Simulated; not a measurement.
# BaV3: candidate structures, part 3 of 4

2 trial structures of BaV3 are relaxed, then compared.

DFT PBE, scalar-relativistic, plane waves, PAW.

## (8) Variant: xc revpbe, ecutwfc left out

File input.yaml:

```yaml
crystal:
  lattice:
    - [0.0, 3.378946819, 3.378946819]
    - [3.378946819, 0.0, 3.378946819]
    - [3.378946819, 3.378946819, 0.0]
  atoms:
    - { symbol: Ba, position: [0.0, 0.0, 0.0], spin: 0.14 }
    - { symbol: V, position: [0.5, 0.5, 0.5], spin: -2.15 }
    - { symbol: V, position: [0.25, 0.25, 0.25], spin: 2.6 }
    - { symbol: V, position: [0.75, 0.75, 0.75], spin: 2.6 }
kpoints:
  mp_grid: { grid: [12, 12, 12] }
hamiltonian:
  xc: revpbe
scf:
  occupations: { method: gaussian, width: 0.1 }
output:
  forces: true
  eigenvalues: true
  stress: true
magnetization:
  spin_polarized: true
```

Run with:

```bash
$ dft run input.yaml --threads 1 --pin off --max-ram 2560MiB --backend cpu --events-out ev --progress --plain --runs-dir out
```

The log of the run:

```text
Warning: RAYON_NUM_THREADS=1 ignored (pool sized by the plan → 1); use --threads N
Engine: dft, aarch64-unknown-linux-gnu
Pseudopotentials: kind: paw
Pseudopotential: Ba, paw, valence charge 10, recommended cutoff 420 eV (normal), Ba.paw
Pseudopotential: V, paw, valence charge 13, recommended cutoff 420 eV (normal), V.paw
Functional definition: revPBE
  parameter kappa = 1.245
  parameter beta = 0.06672455060314922
  exchange = pbe_x(kappa = kappa, mu = beta*pi^2/3)
  correlation = pbe_c(beta = beta)
Crystal: 4 atoms, lattice volume = 77.157 Å³
Basis set: ecut = 420 eV, 1459 PW (Γ), exchange–correlation on 64×64×64 points (8 copies of the dense FFT grid, shifted against one another)
Bands: 34, of which v1, the nominal top of the filled ones, is band 25 counted from 1 (24 counted from 0)
Symmetry: 48 space group operations
Space group: Fm-3m (ITA 225), of the structure as read, at distance tolerance 4.3e-5 Å
Magnetic group: BNS 225.116 (UNI 1618), of the structure as read, at distance tolerance 4.3e-5 Å
k-points: 72 of 1728
Non-local potential: Ba, projectors of the file, l = 0: 3, l = 1: 2, l = 2: 2, l = 3: 2
Non-local potential: V, projectors of the file, l = 0: 3, l = 1: 2, l = 2: 3, l = 3: 1
PAW form: soft (Blöchl's): semilocal exchange-correlation on the pseudo side does not see the compensation charge
PAW frozen core: Ba, regenerated for the run's functional, and the local potential with it (the file was generated under x = pbe(κ = 0.804, μ = 0.2195149727645171), c = pbe(β = 0.06672455060314922))
PAW frozen core: V, regenerated for the run's functional, and the local potential with it (the file was generated under x = pbe(κ = 0.804, μ = 0.2195149727645171), c = pbe(β = 0.06672455060314922))
PAW one-centre angular grid: Ba, 194 points (default); XC on 64 Gauss nodes
PAW one-centre angular grid: V, 590 points (default); XC on 64 Gauss nodes
Initial density: superposition of atomic densities (chi_scale 0.1, normalization cell, long waves kept (reshape's long-wave potential 0.00 eV rms))
Starting moments: Σ|m| = 7.49 μB on 4 of 4 sites
Initial wavefunctions: pseudopotential atomic-orbital guess
Functional: x = revpbe(κ = 1.245, μ = 0.2195149727645171), c = pbe(β = 0.06672455060314922)
SCF iter   1: F=—  HF=-14701.647236 eV  |F-HF|=—  |Δ(HF+E_count)|=         —  Δρ=9.68e-2 (↑9.68e-2 ↓7.76e-2)  dr2=8.33e0  dr2_m=3.81e0  M=1.653 μB ∫|m|=3.596 μB  β_m=0.30  ethr=3.10e-3  ⟨swp⟩=5.7  Hψ=19944  notcnv=0
Mixer restart at iter 1: flushing history
preconditioner: auto → Kerker (q_TF=auto, 2.529 Å⁻¹)  [metal: Δε(μ)=0.001 eV  Ē_g=6.300 eV  σ=0.100 eV  W_gap=0.01  n_scr=14 (ndim 8)  ℏωp=20.3 eV  f_vac=0.000  D(μ)=6.08/eV (n_scr^D=64)]
spin=Collinear: Kerker preconditioning applied to the charge; magnetization (m = ρ↑ − ρ↓) channel mixes plain (no charge-response kernel on spin).
SCF iter   2: F=—  HF=-14698.512124 eV  |F-HF|=—  |Δ(HF+E_count)|=    3.14e0  Δρ=4.66e-2 (↑4.66e-2 ↓4.34e-2)  dr2=1.46e0  dr2_m=1.17e0  M=2.101 μB ∫|m|=4.113 μB  β_m=0.43  ethr=3.10e-3  ⟨swp⟩=2.8  Hψ=10337  notcnv=0  defer=247
SCF iter   3: F=—  HF=-14697.914310 eV  |F-HF|=—  |Δ(HF+E_count)|=   5.98e-1  Δρ=9.88e-3 (↑9.88e-3 ↓7.41e-3)  dr2=1.00e-1  dr2_m=8.31e-3  M=2.540 μB ∫|m|=5.039 μB  β_m=0.55  ethr=2.99e-3  ⟨swp⟩=2.7  Hψ=7505  notcnv=0  defer=247
SCF iter   4: F=—  HF=-14698.421890 eV  |F-HF|=—  |Δ(HF+E_count)|=   5.08e-1  Δρ=8.10e-3 (↑8.10e-3 ↓5.55e-3)  dr2=4.35e-2  dr2_m=2.15e-2  M=2.674 μB ∫|m|=5.454 μB  β_m=0.78  ethr=2.04e-4  ⟨swp⟩=2.1  Hψ=10439  notcnv=0  defer=248
SCF iter   5: F=—  HF=-14698.586893 eV  |F-HF|=—  |Δ(HF+E_count)|=   1.65e-1  Δρ=8.10e-3 (↑5.14e-3 ↓8.10e-3)  dr2=2.91e-2  dr2_m=2.67e-2  M=2.765 μB ∫|m|=5.954 μB  β_m=0.67  ethr=8.88e-5  ⟨swp⟩=2.2  Hψ=8799  notcnv=0  defer=238
SCF iter   6: F=—  HF=-14698.590478 eV  |F-HF|=—  |Δ(HF+E_count)|=   3.58e-3  Δρ=3.68e-3 (↑3.16e-3 ↓3.68e-3)  dr2=3.49e-3  dr2_m=7.67e-3  M=2.782 μB ∫|m|=6.036 μB  β_m=0.81  ethr=5.94e-5  ⟨swp⟩=2.0  Hψ=7477  notcnv=0  defer=235
SCF iter   7: F=—  HF=-14698.591395 eV  |F-HF|=—  |Δ(HF+E_count)|=   9.17e-4  Δρ=1.17e-3 (↑8.59e-4 ↓1.17e-3)  dr2=1.49e-4  dr2_m=7.09e-4  M=2.786 μB ∫|m|=6.126 μB  β_m=0.91  ethr=7.12e-6  ⟨swp⟩=2.6  Hψ=8651  notcnv=0  defer=235
SCF iter   8: F=—  HF=-14698.591591 eV  |F-HF|=—  |Δ(HF+E_count)|=   1.96e-4  Δρ=5.16e-4 (↑5.16e-4 ↓2.67e-4)  dr2=1.29e-4  dr2_m=9.18e-5  M=2.795 μB ∫|m|=6.188 μB  β_m=0.95  ethr=3.05e-7  ⟨swp⟩=2.1  Hψ=8508  notcnv=0  defer=235
SCF iter   9: F=—  HF=-14698.591583 eV  |F-HF|=—  |Δ(HF+E_count)|=   8.44e-6  Δρ=1.08e-4 (↑1.08e-4 ↓8.04e-5)  dr2=1.20e-5  dr2_m=3.35e-6  M=2.791 μB ∫|m|=6.197 μB  β_m=0.98  ethr=2.63e-7  ⟨swp⟩=2.2  Hψ=7802  notcnv=0  defer=235
SCF iter  10: F=—  HF=-14698.591592 eV  |F-HF|=—  |Δ(HF+E_count)|=   9.12e-6  Δρ=1.05e-4 (↑2.94e-5 ↓1.05e-4)  dr2=6.34e-6  dr2_m=3.01e-6  M=2.790 μB ∫|m|=6.194 μB  β_m=0.99  ethr=2.45e-8  ⟨swp⟩=2.2  Hψ=8163  notcnv=0  defer=235
SCF iter  11: F=—  HF=-14698.591592 eV  |F-HF|=—  |Δ(HF+E_count)|=   3.52e-7  Δρ=1.77e-5 (↑1.53e-5 ↓1.77e-5)  dr2=3.46e-7  dr2_m=1.13e-7  M=2.790 μB ∫|m|=6.197 μB  β_m=0.99  ethr=1.29e-8  ⟨swp⟩=2.0  Hψ=6882  notcnv=0  defer=235
SCF iter  12: F=—  HF=-14698.591592 eV  |F-HF|=—  |Δ(HF+E_count)|=   2.88e-8  Δρ=6.37e-6 (↑6.37e-6 ↓3.92e-6)  dr2=8.05e-8  dr2_m=6.57e-9  M=2.790 μB ∫|m|=6.196 μB  β_m=1.00  ethr=7.07e-10  ⟨swp⟩=2.0  Hψ=7627  notcnv=0  defer=235
SCF iter  13: F=-14698.591592 eV  HF=-14698.591592 eV  |F-HF|=5.03e-8  |Δ(HF+E_count)|=   1.26e-8  Δρ=3.84e-6 (↑3.68e-6 ↓3.84e-6)  dr2=5.42e-8  dr2_m=2.38e-9  M=2.790 μB ∫|m|=6.196 μB  ethr=1.64e-10  ⟨swp⟩=8.5  Hψ=20238  notcnv=0
SCF 1 converged in 13 iterations: F = -14698.591592 eV  dr2 = 5.42e-8
SCF converged after 13 iterations
Magnetization: 2.7900 μB (25.8950 up, 23.1050 down)
Absolute magnetization: 6.1971 μB (∫|ρ↑−ρ↓|, with the PAW one-centre terms)
Spin contamination: 1.1094 ħ² per cell (⟨S²⟩ above its minimum at these occupations)
Per-site moments (μB) at R_I (Å): [(0.09681057145864885, 1.2070796856073804), (-1.5862145570109811, 1.2070796856073804), (1.9331690789931408, 1.2070796856073804), (1.9331690789931408, 1.2070796856073804)]
Free energy (F): -14698.591592 eV
Harris-Foulkes:  -14698.591592 eV  (|F-HF|=5.03e-8)
Internal energy: -14698.567379 eV  (E = F + TS)
E sigma→0 (E₀):  -14698.579485 eV
Entropy (-TS):   -0.024213 eV (-6.053 meV/atom)
Fermi energy:    13.703951 eV
--- Per-component energies (eV) ---
  E_band       = -537.941458
  E_kinetic    = 1175.370896
  E_local      = -3579.673788  (includes V_loc(G=0)·N_el)
  E_nonlocal   = -69.654869
  E_hartree    = 1600.401582
  E_xc         = -557.486158
  E_vxc        = -628.404592  (∫ρ·V_xc dr)
  E_paw        = -8586.262190  (= ΣΔE_a)
  E_vpaw       = -636.381463  (= ΣTr[D̂ρ^β])
  E_aug_tail   = 0.000781  (compensation charges beyond the density's cutoff)
  E_ewald      = -4681.116483
  E_core_change = -0.147151  (= ΣΔE_core)
  E_smearing   = -0.024213  (= −TS)
  E_closure    = 0.000000  (closes the sum)
  Σ components = -14698.591592   (vs F -14698.591592, Δ=0.00e0)
--- Forces (eV/Å), atoms counted from 1 ---
  atom   1  Ba    -0.00000000     0.00000000     0.00000000
  atom   2  V      0.00000000    -0.00000000     0.00000000
  atom   3  V      0.00000000     0.00000000     0.00000000
  atom   4  V      0.00000000    -0.00000000     0.00000000
  max |Σ_I F_I| component: 2.78e-17 eV/Å
--- Stress (GPa, compression-positive) ---
        2.555140       0.000000      -0.000000
        0.000000       2.555140       0.000000
       -0.000000       0.000000       2.555140
  P = ⅓ Tr σ = 2.5551 GPa (25.551 kbar)
--- Band table (eV; the first three rows and the last of 144) ---
  k-point 0 ↑: bands = ["-51.0169", "-51.0072", "-49.3117", "-24.8573", "-24.8573", "-24.8573", "-24.8237", "-24.8237", "-24.8237", "-23.1017", "-23.1017", "-23.1017", "-13.0652", "1.3058", "1.3058", "1.3058", "8.8617", "11.3431", "11.3431", "12.9289", "12.9289", "12.9289", "13.1942", "13.1942", "13.1942", "13.5857", "13.5857", "13.5857", "14.8623", "14.8623", "15.7842", "15.7842", "17.8033", "17.8033"]
  k-point 1 ↑: bands = ["-51.0167", "-51.0074", "-49.3117", "-24.8572", "-24.8568", "-24.8568", "-24.8243", "-24.8243", "-24.8241", "-23.1018", "-23.1016", "-23.1016", "-13.0624", "1.2770", "1.3037", "1.3037", "8.9865", "11.3816", "11.3816", "12.6814", "12.8592", "12.8592", "13.2542", "13.2542", "13.2726", "13.5844", "13.5844", "13.6926", "14.8991", "14.8991", "15.7683", "15.7683", "17.3571", "17.7043"]
  k-point 2 ↑: bands = ["-51.0162", "-51.0078", "-49.3118", "-24.8566", "-24.8553", "-24.8553", "-24.8261", "-24.8261", "-24.8255", "-23.1022", "-23.1013", "-23.1013", "-13.0548", "1.2012", "1.2981", "1.2981", "9.3350", "11.4920", "11.4920", "12.3712", "12.7592", "12.7592", "13.1758", "13.2844", "13.2844", "13.6097", "13.6097", "13.9205", "15.0126", "15.0126", "15.7295", "15.7295", "16.6617", "17.4423"]
  k-point 71 ↓: bands = ["-50.8484", "-49.1918", "-49.1918", "-24.6479", "-24.6448", "-24.6448", "-23.0489", "-23.0467", "-23.0173", "-23.0173", "-22.9932", "-22.9930", "-12.9501", "1.2299", "1.2299", "1.3562", "11.0292", "12.0099", "12.0099", "12.9448", "13.2881", "13.6391", "13.6391", "13.7991", "13.8026", "14.5377", "14.5377", "14.8171", "15.8283", "15.9270", "15.9270", "16.2827", "16.7874", "17.1739"]
```

Wall time 39 s (1 thread of Arm Neoverse V1, shared host); peak memory 0.61 GiB.

| run | ending | energy change | pressure (GPa) | gap (eV) | abs. moment (μB) | force (eV/Å) | cycles | time |
| --- | --- | --- | --- | --- | --- | --- | --- | --- |
| step 7 | converged | - | 0.0 | 0.00 | 5.88 | 0.00 | - | 3.1 min |
| variant | converged | not comparable | 2.6 | 0.00 | 6.20 | 0.00 | 13 | 39 s |

A change of functional puts the total energy on another scale; the pressure goes from 0.0 to 2.6 GPa and the absolute moment goes from 5.88 to 6.20 μB. At this fixed cell a higher pressure means that this functional prefers a larger volume than the reference.

(Part 3 of 4 ends here.)
